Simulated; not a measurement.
# AlIr: one candidate of a structure search, part 3 of 3

Aim: relax a trial structure of AlIr and see where it ends.

DFT PBE, scalar-relativistic, plane waves, PAW. Earlier steps stand in the parts before.

**4. Spin check on a coarse mesh**

input.yaml

```yaml
crystal:
  lattice:
    - [4.2476229912, 0.0, 0.0]
    - [-2.1238114956, 3.6785494161, 0.0]
    - [0.0, 0.0, 5.3044974282]
  atoms:
    - { symbol: Al, position: [0.0, 0.0, 0.7466417231] }
    - { symbol: Al, position: [0.0, 0.0, 0.2533582769] }
    - { symbol: Ir, position: [0.3333333333, 0.6666666667, 0.0], spin: 1.0 }
    - { symbol: Ir, position: [0.6666666667, 0.3333333333, 0.0], spin: 1.0 }
basis:
  ecutwfc: 420
kpoints:
  mp_grid: { grid: [6, 6, 4] }
hamiltonian:
  xc: pbe
scf:
  occupations: { method: gaussian, width: 0.1 }
  lower_state_search: "off"
output:
  forces: true
  stress: true
  eigenvalues: true
  populations: true
magnetization:
  spin_polarized: true
```

On the command line:

```console
> dft run input.yaml --threads 1 --pin off --max-ram 2560MiB --backend cpu --events-out ev --progress --plain --runs-dir out
```

What it wrote, shortened:

```text
[...]
SCF converged after 17 iterations
Magnetization: 0.1987 μB (20.0993 up, 19.9007 down)
Absolute magnetization: 0.2147 μB (∫|ρ↑−ρ↓|, with the PAW one-centre terms)
Spin contamination: 0.0030 ħ² per cell (⟨S²⟩ above its minimum at these occupations)
[...]
       -0.000000       0.031191       0.000000
        0.000000       0.000000       0.037236
  P = ⅓ Tr σ = 0.0332 GPa (0.332 kbar)
--- Band table (eV; the first three rows and the last of 42) ---
[... band rows left out ...]
[...]
--- Löwdin populations: 4 sites ---
  site symbol       q [e]    m [muB]
     0     Al      3.1135    -0.0041
     1     Al      3.1135    -0.0041
     2     Ir     16.7301     0.1026
     3     Ir     16.7301     0.1026
  spilling = 0.007820 (of n_electrons = 40.000000)
```

Wall time 20 s (1 thread of Intel Xeon at 2.50GHz (Skylake/Cascade Lake), shared host); peak memory 0.4 GiB.

Site by site:

| atom | moment in the atom's sphere (μB) | Löwdin electrons |
| --- | --- | --- |
| Al1 | 0.00 | 3.11 |
| Al2 | 0.00 | 3.11 |
| Ir3 | 0.09 | 16.73 |
| Ir4 | 0.09 | 16.73 |

The Löwdin counts miss 0.31 of the 40 electrons, which the atomic orbitals do not span, so they are no charges.

The same cell is solved with trial moments on Ir. The largest site moment that stays is 0.09 μB and the cell's total 0.20 μB. The workflow keeps spin only above 0.25 μB on a site, so the next run goes without spin.

**5. Final relaxation**

The end of the coarse run is made exact in the group found at a tolerance of 0.06 Å and reduced to its primitive cell.

input.yaml

```yaml
crystal:
  lattice:
    - [4.2476229912, 0.0, 0.0]
    - [-2.1238114956, 3.6785494161, 0.0]
    - [0.0, 0.0, 5.3044974282]
  atoms:
    - { symbol: Al, position: [0.0, 0.0, 0.7466417231] }
    - { symbol: Al, position: [0.0, 0.0, 0.2533582769] }
    - { symbol: Ir, position: [0.3333333333, 0.6666666667, 0.0] }
    - { symbol: Ir, position: [0.6666666667, 0.3333333333, 0.0] }
basis:
  ecutwfc: 420
kpoints:
  mp_grid: { grid: [12, 12, 10] }
hamiltonian:
  xc: pbe
scf:
  occupations: { method: gaussian, width: 0.1 }
output:
  forces: true
  stress: true
  eigenvalues: true
  write_density: true
  write_potential: true
  elf: true
  volumetric_format: npy
relax:
  adjacent_minimum: "off"
  f_tol: 0.01
  max_steps: 80
  cell: { stress_tol: 0.05 }
```

On the command line:

```console
> dft run input.yaml --threads 1 --pin off --max-ram 2560MiB --backend cpu --events-out ev --progress --plain --runs-dir out
```

What it wrote, shortened:

```text
Warning: RAYON_NUM_THREADS=1 ignored (pool sized by the plan → 1); use --threads N
[...]
[... 4 set-up lines as earlier in the session ...]
[...]
Crystal: 4 atoms, lattice volume = 82.883 Å³
[...]
  cell:  # Å, volume = 82.8015 Å³
    - [4.244685700101358, 1.0006823571707982e-33, 0.0]
    - [-2.122342850050679, 3.676005647368311, 0.0]
    - [0.0, 0.0, 5.306598990702526]
  atoms:
    - { symbol: Al, position: [1.9461725298923536e-35, -7.362518965897201e-36, 0.7456228289175196] }
    - { symbol: Al, position: [1.8117873826675416e-35, -6.271775415393913e-36, 0.25437717108248037] }
    - { symbol: Ir, position: [0.33333333333333326, 0.6666666666666666, 0.0] }
    - { symbol: Ir, position: [0.6666666666666667, 0.33333333333333326, 0.0] }
```

It took 1.8 min on 1 thread of Intel Xeon at 2.50GHz (Skylake/Cascade Lake), shared host; peak memory 0.5 GiB.

Relaxation path:

```
step  E - E(step 1) (eV/cell)  largest force component (eV/Å)  pressure (GPa)  volume (Å³)
   1                   0.0000                          0.1086           -0.12        82.88
   2                  -0.0004                          0.0612            0.18        82.70
   3                  -0.0007                          0.0006           -0.02        82.80
   4                  -0.0007                          0.0005           -0.02        82.80
```

Step 1 is the start. Step 4 repeats the geometry before it on a plane-wave basis chosen anew for that cell, so its energy need not be comparable with the rows above.

|  | before | after | change |
| --- | --- | --- | --- |
| a (Å) | 4.248 | 4.245 | -0.1 % |
| b (Å) | 4.248 | 4.245 | -0.1 % |
| c (Å) | 5.304 | 5.307 | 0.0 % |
| volume (Å³/atom) | 20.72 | 20.70 | -0.1 % |
| shortest distance (Å) | 2.452 | 2.451 | -0.1 % |
| space group (0.01 Å) | P6/mmm | P6/mmm | same |

Forces and stress were held to the start's 24 operations: a distortion of lower symmetry was not tested.

Density in a lattice plane of the grid's cell (edges 4.24 and 5.31 Å, at 1.000 of the third edge), which holds Al.

Ten even steps from ' ' (0.02 e/Å³) to '@' (0.73 e/Å³):
```
::::::::----==++**%%%%%%**++==----::::::
::::::--------==++******++==--------::::
....::::----------======----------::::..
    ..::::::::::::::::::::::::::::::..  
      ..::::..................::::..    
    ............          ............  
......::......              ......::....
------::....                  ....::----
====--::....                  ....::--==
====--::....                  ....::--==
====--::....                  ....::--==
------::....                  ....::----
......::......              ......::....
    ............          ............  
      ..::::..................::::..    
    ..::::::::::::::::::::::::::::::..  
....::::----------======----------::::..
::::::--------==++******++==--------::::
::::::::----==++**%%%%%%**++==----::::::
::::::::----==++##@@@@@@##++==----::::::
```
Columns run along the first of these edges and rows up along the second, over one cell in 20 and 20 even steps from the bottom left corner. Atoms in the plane (fractional): Al at (0.00, 0.75), Al at (0.00, 0.25).

ELF in the same plane.

Ten even steps from ' ' (0.02) to '@' (0.99):
```
----========------------------========--
::::--==++====--------------====++==--::
    ::==++++====----------====++++==::  
::    ::++++++==----::----==++++++::    
--::  ..--====----::::::----====--..  ::
....  ..--==--::::......::::--==--..  ..
::--====++==--::....  ....::--==++====--
@@@@@@%%##++--..          ..--++##%%@@@@
@@@@@@@@%%**--..          ..--**%%@@@@@@
@@@@@@@@%%**==..          ..==**%%@@@@@@
@@@@@@@@%%**--..          ..--**%%@@@@@@
@@@@@@%%##++--..          ..--++##%%@@@@
::--====++==--::....  ....::--==++====--
....  ..--==--::::......::::--==--..  ..
--::  ..--====----::::::----====--..  ::
::    ::++++++==----::----==++++++::    
    ::==++++====----------====++++==::  
::::--==++====--------------====++==--::
----========------------------========--
----======----------------------======--
```
Columns run along the first of these edges and rows up along the second, over one cell in 20 and 20 even steps from the bottom left corner. Atoms in the plane (fractional): Al at (0.00, 0.75), Al at (0.00, 0.25).

Both are smooth fields of the valence electrons: close to the nuclei they are not physical.

Outside the cores ELF peaks at 0.99 on the Al–Al line, 1.2 Å from Al; 0.99 in the shell around Al, 0.8 Å from Al; 0.60 beside Al, off the lines to its neighbours, 1.0 Å from Al.

**6. Changed: mp_grid.grid [6, 6, 5], chi_scale 0.1**

Changes to input.yaml since step 5:

```diff
@@ -13,3 +13,3 @@
 kpoints:
-  mp_grid: { grid: [12, 12, 10] }
+  mp_grid: { grid: [6, 6, 5] }
 hamiltonian:
@@ -18,10 +18,7 @@
   occupations: { method: gaussian, width: 0.1 }
+  initial_density: { chi_scale: 0.1 }
 output:
   forces: true
+  eigenvalues: true
   stress: true
-  eigenvalues: true
-  write_density: true
-  write_potential: true
-  elf: true
-  volumetric_format: npy
 relax:
```

On the command line:

```console
> dft run input.yaml --threads 1 --pin off --max-ram 2560MiB --backend cpu --events-out ev --progress --plain --runs-dir out
```

What it wrote, shortened:

```text
Warning: RAYON_NUM_THREADS=1 ignored (pool sized by the plan → 1); use --threads N
[...]
[... 4 set-up lines as earlier in the session ...]
[...]
Crystal: 4 atoms, lattice volume = 82.883 Å³
[...]
  cell:  # Å, volume = 82.8138 Å³
    - [4.2490977399505985, -7.505117678780987e-34, 0.0]
    - [-2.1245488699752992, 3.6798265859602624, 0.0]
    - [0.0, 0.0, 5.296372265765156]
  atoms:
    - { symbol: Al, position: [3.205019245963215e-36, -3.27223065150987e-36, 0.746675832011346] }
    - { symbol: Al, position: [1.138034997459063e-35, -1.0907435505032918e-36, 0.253324167988654] }
    - { symbol: Ir, position: [0.33333333333333337, 0.6666666666666669, -5.109825139708908e-21] }
    - { symbol: Ir, position: [0.6666666666666667, 0.33333333333333337, -5.109825139708908e-21] }
```

Run time: 24 s. Hardware: 1 thread of Intel Xeon at 2.50GHz (Skylake/Cascade Lake), shared host; peak memory 0.36 GiB.

| run | ending | energy change | pressure (GPa) | gap (eV) | force (eV/Å) | cycles | time |
| --- | --- | --- | --- | --- | --- | --- | --- |
| step 5 | converged | 0 | 0.0 | 0.00 | 0.00 | - | 1.8 min |
| variant | converged | +17.0 meV/atom | 0.0 | 0.00 | 0.00 | - | 24 s |

Changing the k-point mesh and start moves the energy by +17.0 meV/atom. The energy is not variational in the mesh, so the sign tells nothing. Of the settings changed, the mesh is the one that moves energies this far. These settings are too coarse to quote as the system's properties.

**7. Outcome**

What follows sums up all 3 parts. Changes of volume or cell count from the first structure of part 1.

```
                              quantity                                                                       value
symmetry at the end (tolerance 0.05 Å)                                                space group P6/mmm (No. 191)
                     conventional cell  a = 4.245 Å, b = 4.245 Å, c = 5.307 Å, α = 90.00°, β = 90.00°, γ = 120.00°
                                volume                                                               20.70 Å³/atom
              energy over the elements                                                               +0.01 eV/atom
                       gap on the mesh                                                                none (metal)
```

**Reading.** The space group P6/mmm (No. 191) is kept, and the volume per atom grows by 12.5 % from the first guess. The formation energy of this structure is too near zero to say whether it is bound against the elements. No finished test with a distortion of lower symmetry is shown, so the end may be a saddle point. Spin-orbit coupling is left out for Ir. Other magnetic orders were not searched.
